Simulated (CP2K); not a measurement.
**BSi2H7O (SMILES B[SiH2]O[SiH3]): PM6**

What is the energy change on altering one bond length of BSi2H7O at PM6? 

The calculation is run with CP2K 2026.2.

4 further runs of the same task are left out: 2 that didn't finish, 2 set aside as unsound or not needed.

## (1) The molecule

BSi2H7O: 11 atoms, total charge 0, spin state singlet. SMILES: `B[SiH2]O[SiH3]`. The coordinates come from a GFN2-xTB relaxation. This is one conformer, not always the lowest.

Bond lengths: B1–Si2 1.954 Å, Si2–O3 1.635 Å, O3–Si4 1.611 Å, B1–H5 1.170 Å, B1–H6 1.170 Å, Si2–H7 1.477 Å, Si2–H8 1.475 Å, Si4–H9 1.462 Å, Si4–H10 1.465 Å, Si4–H11 1.462 Å. Some angles: B1–Si2–O3 111.8°, Si2–O3–Si4 170.3°, B1–Si2–H7 115.0°, B1–Si2–H8 116.4°, O3–Si2–H7 103.9°, O3–Si2–H8 102.4°, Si2–B1–H5 120.4°, Si2–B1–H6 122.9°, O3–Si4–H9 106.3°, O3–Si4–H10 108.0°.

## (2) Energy and gradient at PM6

Input file calc.inp:

```
&GLOBAL
    PROJECT_NAME calc
    RUN_TYPE ENERGY_FORCE
    PRINT_LEVEL MEDIUM
&END GLOBAL

&FORCE_EVAL
    METHOD Quickstep
    &DFT
        CHARGE 0
        MULTIPLICITY 1
        ! Quickstep
        &QS
            METHOD PM6
            EPS_DEFAULT 1.0E-10
            &SE
                &COULOMB
                    CUTOFF [angstrom] 50
                    RC_RANGE [angstrom] 0
                &END COULOMB
                &EXCHANGE
                    CUTOFF [angstrom] 50
                    RC_RANGE [angstrom] 0
                &END EXCHANGE
            &END SE
        &END QS
        ! no periodic images
        &POISSON
            PERIODIC NONE
            POISSON_SOLVER ANALYTIC
        &END POISSON
        &SCF
            SCF_GUESS ATOMIC
            EPS_SCF 1.0E-06
            MAX_SCF 50
            &OT ON
                MINIMIZER CG
                PRECONDITIONER FULL_ALL
            &END OT
            &OUTER_SCF
                EPS_SCF 1.0E-06
                MAX_SCF 5
            &END OUTER_SCF
        &END SCF
        ! extra output
        &PRINT
            &MOMENTS
                PERIODIC F
                REFERENCE COM
                MAX_MOMENT 1
            &END MOMENTS
            &MO_CUBES
                NLUMO 3
                NHOMO -1
                WRITE_CUBE F
            &END MO_CUBES
            &HIRSHFELD OFF
            &END HIRSHFELD
        &END PRINT
    &END DFT
    &SUBSYS
        ! vacuum box
        &CELL
            ABC [angstrom] 11.5 13.9 11.9
            PERIODIC NONE
        &END CELL
        &COORD
            B     -0.325830     2.224920     0.119750
            Si    -0.583130     0.603560    -0.940230
            O     -0.045030    -0.725840    -0.155730
            Si     0.677230    -1.871480     0.716740
            H     -0.772880     3.244650    -0.240600
            H      0.278400     2.240800     1.121640
            H      0.144810     0.577000    -2.225080
            H     -1.978090     0.241370    -1.254750
            H     -0.391460    -2.614150     1.382850
            H      1.557100    -1.215580     1.686800
            H      1.438880    -2.705250    -0.211370
        &END COORD
        &TOPOLOGY
            &CENTER_COORDINATES
            &END CENTER_COORDINATES
        &END TOPOLOGY
    &END SUBSYS
    ! extra output
    &PRINT
        &FORCES ON
        &END FORCES
    &END PRINT
&END FORCE_EVAL
```

Command:

```
$ OMP_NUM_THREADS=1 cp2k.psmp -i calc.inp -o calc.out
```

The program printed, shortened:

```text
CP2K| version string:                                       CP2K version 2026.2
[...]
 GLOBAL| Method name                                                        CP2K
[...]
 GLOBAL| Run type                                                   ENERGY_FORCE
[...]
                             - Atoms:                                         11
[...]
                             - Spherical basis functions:                     33
[...]
 Number of electrons:                                                         24
[...]
     1 OT CG       0.15E+00    0.0     0.30827404       -16.9012623217 -1.69E+01
[...]
     6 OT CG       0.43E+00    0.0     0.00000031       -21.5875773580 -1.32E-10
  *** SCF run converged in     6 steps ***
  Core-core repulsion energy [eV]:                           1164.62565022824265
  Core Hamiltonian energy [eV]:                              -916.91206302088972
  Two-electron integral energy [eV]:                        -1670.28288245607496
  Electronic energy [eV]:                                   -1752.05350424892708
  Total energy [eV]:                                         -587.42785402068444
  Atomic reference energy [eV]:                               585.93233839154857
  Heat of formation [kcal/mol]:                               -34.48741243147177
[...]
 SE_DIPOLE| Moment [Debye]         -0.09399446      -0.80454207      -0.21931646
 SE_DIPOLE| Derivative [a.u.]       0.00000000       0.00000000       0.00000000
 *** WARNING in qs_scf_post_se.F:140 :: Printing of MO cube files not ***
 *** implemented for Semi-Empirical method.                           ***
 ENERGY| Total FORCE_EVAL ( QS ) energy [hartree]            -21.587577357972460
 FORCES| Atomic forces [hartree/bohr]
 FORCES|   Atom     x               y               z               |f|
 FORCES|      1  8.89052670E-04  1.05000403E-02  4.68363177E-03   1.15315943E-02
 FORCES|      2 -1.38045783E-02 -1.57179709E-02 -3.19213003E-02   3.81653036E-02
 FORCES|      3 -4.65396558E-04  4.68167397E-03 -6.74752981E-04   4.75288930E-03
 FORCES|      4  1.07103364E-02 -2.07606439E-02  1.49247320E-02   2.77211700E-02
 FORCES|      5 -3.79062029E-03  9.11193725E-03 -3.09108292E-03   1.03417115E-02
 FORCES|      6  4.70393383E-03  1.06867060E-03  8.24115099E-03   9.54911619E-03
 FORCES|      7  1.62537954E-03  7.58034986E-03  2.71288435E-03   8.21360482E-03
 FORCES|      8 -1.47724335E-03  7.44234136E-03  3.31860893E-03   8.28153718E-03
 FORCES|      9  1.12318154E-03 -1.67407495E-03  9.35198982E-04   2.22230980E-03
 FORCES|     10 -4.82499561E-05 -9.18317479E-04 -4.95185260E-05   9.20916464E-04
 FORCES|     11  5.34204441E-04 -1.31400616E-03  9.20447688E-04   1.69092002E-03
 FORCES| Sum    -1.38777878E-16 -7.14706072E-16 -4.02455846E-16
 FORCES| Total atomic force                                       8.31886277E-16
[...]
```

Run time: 0.95 s. Hardware: 1 thread of Arm Neoverse V1, shared host.

## (3) The distorted shape, same level

Input file molecule.inp:

```
&GLOBAL
    PROJECT molecule
    RUN_TYPE ENERGY_FORCE
    PRINT_LEVEL MEDIUM
&END GLOBAL

&FORCE_EVAL
    METHOD QUICKSTEP
    &DFT
        ! Quickstep
        &QS
            METHOD PM6
            EPS_DEFAULT 1.0E-10
            &SE
                &COULOMB
                    CUTOFF [angstrom] 50
                    RC_RANGE [angstrom] 0
                &END COULOMB
                &EXCHANGE
                    CUTOFF [angstrom] 50
                    RC_RANGE [angstrom] 0
                &END EXCHANGE
            &END SE
        &END QS
        &POISSON
            PERIODIC NONE
            POISSON_SOLVER ANALYTIC
        &END POISSON
        ! SCF settings
        &SCF
            SCF_GUESS ATOMIC
            EPS_SCF 1.0E-06
            MAX_SCF 50
            &OT
                MINIMIZER CG
                PRECONDITIONER FULL_ALL
            &END OT
            &OUTER_SCF
                EPS_SCF 1.0E-06
                MAX_SCF 5
            &END OUTER_SCF
        &END SCF
        ! extra output
        &PRINT
            &MOMENTS
                PERIODIC F
                REFERENCE COM
                MAX_MOMENT 1
            &END MOMENTS
            &MO_CUBES
                NLUMO 3
                NHOMO -1
                WRITE_CUBE F
            &END MO_CUBES
            &HIRSHFELD OFF
            &END HIRSHFELD
        &END PRINT
    &END DFT
    &SUBSYS
        &CELL
            ABC 11.5 13.9 11.9
            PERIODIC NONE
        &END CELL
        &COORD
            B     -0.537294     2.219362    -0.230884
            Si    -0.794594     0.598002    -1.290864
            O     -0.256494    -0.731398    -0.506364
            Si     0.465766    -1.877038     0.366106
            H     -0.984344     3.239092    -0.591234
            H      0.278400     2.240800     1.121640
            H     -0.066654     0.571442    -2.575714
            H     -2.189554     0.235812    -1.605384
            H     -0.602924    -2.619708     1.032216
            H      1.345636    -1.221138     1.336166
            H      1.227416    -2.710808    -0.562004
        &END COORD
        &TOPOLOGY
            &CENTER_COORDINATES
            &END CENTER_COORDINATES
        &END TOPOLOGY
    &END SUBSYS
    &PRINT
        &FORCES ON
        &END FORCES
    &END PRINT
&END FORCE_EVAL
```

Command:

```
$ OMP_NUM_THREADS=1 cp2k.psmp -i molecule.inp > molecule.out 2>&1
```

The program printed, shortened:

```text
CP2K| version string:                                       CP2K version 2026.2
[...]
 GLOBAL| Method name                                                        CP2K
[...]
 GLOBAL| Run type                                                   ENERGY_FORCE
[...]
                             - Atoms:                                         11
[...]
                             - Spherical basis functions:                     33
[...]
 Number of electrons:                                                         24
[...]
     1 OT CG       0.15E+00    0.0     0.30196024       -16.9800027437 -1.70E+01
[...]
     6 OT CG       0.43E+00    0.0     0.00000091       -21.5379672892 -1.41E-09
  *** SCF run converged in     6 steps ***
  Core-core repulsion energy [eV]:                           1155.14095277526462
  Core Hamiltonian energy [eV]:                              -914.42290808374446
  Two-electron integral energy [eV]:                        -1653.59188017498582
  Electronic energy [eV]:                                   -1741.21884817123737
  Total energy [eV]:                                         -586.07789539597263
  Atomic reference energy [eV]:                               585.93233839154857
  Heat of formation [kcal/mol]:                                -3.35662452873282
[...]
 SE_DIPOLE| Moment [Debye]         -0.12089329      -0.81910503      -0.27062040
 SE_DIPOLE| Derivative [a.u.]       0.00000000       0.00000000       0.00000000
 *** WARNING in qs_scf_post_se.F:140 :: Printing of MO cube files not ***
 *** implemented for Semi-Empirical method.                           ***
 ENERGY| Total FORCE_EVAL ( QS ) energy [hartree]            -21.537967289255729
[...]
```

Run time: 0.93 s. Hardware: 1 thread of Arm Neoverse V1, shared host.

## (4) What came out

At PM6:

| quantity | value |
| --- | --- |
| first shape: total energy | -21.58758 Eh |
| first shape: dipole moment | 0.84 D |
| first shape: heat of formation at this unrelaxed shape | -34.5 kcal/mol |
| first shape: largest force on an atom | 1.963 eV/Å |
| distorted shape: total energy | -21.53797 Eh |
| distorted shape: dipole moment | 0.87 D |
| distorted shape: heat of formation at this unrelaxed shape | -3.4 kcal/mol |
| distorted shape: largest force on an atom | 5.645 eV/Å |
| energy change with the B1–H6 bond stretched from 1.170 to 1.580 Å | 1.350 eV |

What this shows: With the B1–H6 bond stretched from 1.170 to 1.580 Å the energy rises by 1.35 eV (130 kJ/mol). The first shape isn't relaxed at this level, so the change isn't measured from a minimum. The largest force (first shape) is 1.96 eV/Å: the shape isn't a stationary point for this species at this level.
